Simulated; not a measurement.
Debugging a search for lower mean-field states of F₂HIn, SMILES [F][InH][F] (Python API).

`f2hin_states.py`
```python
'''Does a wider search find a lower mean-field state of F2HIn?'''

import dft as az
import numpy as np


def main() -> None:
    geometry_ang = [
        ('F', [-1.6567, -0.5127, 0.1401]),
        ('In', [0.1775, -0.007, 0.0112]),
        ('F', [1.406, -1.1058, 0.8856]),
        ('H', [0.1289, 1.5652, -1.0572]),
    ]
    molecule = az.Crystal.molecule()
    for symbol, xyz in geometry_ang:
        molecule = molecule.atom(symbol, xyz)
    symbols = [site.symbol for site in molecule.cartesian_sites]

    start = np.array([site.position_ang for site in molecule.cartesian_sites])
    for factor in [1.0, 1.25, 1.6]:
        xyz = (start - start.mean(axis=0)) * factor
        scaled = az.Crystal.molecule()
        for symbol, place in zip(symbols, xyz):
            scaled = scaled.atom(symbol, place.tolist())
        base = scaled.calculation()
        base = base.basis(gaussian='def2-SVP')
        base = base.functional('B3LYP')
        base = base.spin('collinear')
        for search in ('off', 'standard'):
            try:
                summary = base.scf(lower_state_search=search).run(threads=1, backend='cpu').report
            except az.DftError as error:
                print(f'x{factor} search {search}: {type(error).__name__}')
                continue
            state = summary['mean_field']['state']
            print(f'all distances x{factor}, search {search:8s} E = {summary["free_energy"]:.5f} eV  <S^2> = {abs(state["spin_squared"]):.3f}  other states met: {len(summary["mean_field"]["others"])}')


if __name__ == '__main__':
    main()
```

`python f2hin_states.py` gives:
```text
Traceback (most recent call last):
  File "f2hin_states.py", line 40, in <module>
    main()
    ~~~~^^
  File "f2hin_states.py", line 36, in main
    print(f'all distances x{factor}, search {search:8s} E = {summary["free_energy"]:.5f} eV  <S^2> = {abs(state["spin_squared"]):.3f}  other states met: {len(summary["mean_field"]["others"])}')
                                                             ~~~~~~~^^^^^^^^^^^^^^^
KeyError: 'free_energy'
```

Find the fault and give the corrected script.

The fault: the report has no such key (the free energy stands under free_energy_ev). The correction:

```diff
--- before
+++ after
@@ -35,3 +35,3 @@
             state = summary['mean_field']['state']
-            print(f'all distances x{factor}, search {search:8s} E = {summary["free_energy"]:.5f} eV  <S^2> = {abs(state["spin_squared"]):.3f}  other states met: {len(summary["mean_field"]["others"])}')
+            print(f'all distances x{factor}, search {search:8s} E = {summary["free_energy_ev"]:.5f} eV  <S^2> = {abs(state["spin_squared"]):.3f}  other states met: {len(summary["mean_field"]["others"])}')
```

After the fix:

```console
$ python f2hin_states.py
all distances x1.0, search off      E = -10621.69402 eV  <S^2> = 0.000  other states met: 0
all distances x1.0, search standard E = -10621.69402 eV  <S^2> = 0.000  other states met: 0
all distances x1.25, search off      E = -10618.77617 eV  <S^2> = 0.000  other states met: 0
all distances x1.25, search standard E = -10618.78849 eV  <S^2> = 0.166  other states met: 5
all distances x1.6, search off      E = -10615.44189 eV  <S^2> = 1.034  other states met: 0
all distances x1.6, search standard E = -10615.44189 eV  <S^2> = 1.034  other states met: 9
```

Reading the output:
- Total energies depend on the basis set; only differences at equal settings carry meaning.
- The count of other states can hold repeated and symmetry-equivalent ends of the search; scaling all distances is a test, and for more than two atoms no physical path.
- The geometry comes from a force field and isn't relaxed at this level.
- def2 sets replace the cores of elements past krypton by effective core potentials.
- The expectation value of S² is noticeably off S(S+1) in at least one run, so that state is spin-contaminated.
- b3lyp holds the VWN-RPA fit, as in Gaussian; the form of ORCA and Turbomole is b3lyp5.
- The whole script took 25 s on 1 thread of Arm Neoverse V1, on a shared host, peak memory 0.23 GiB.
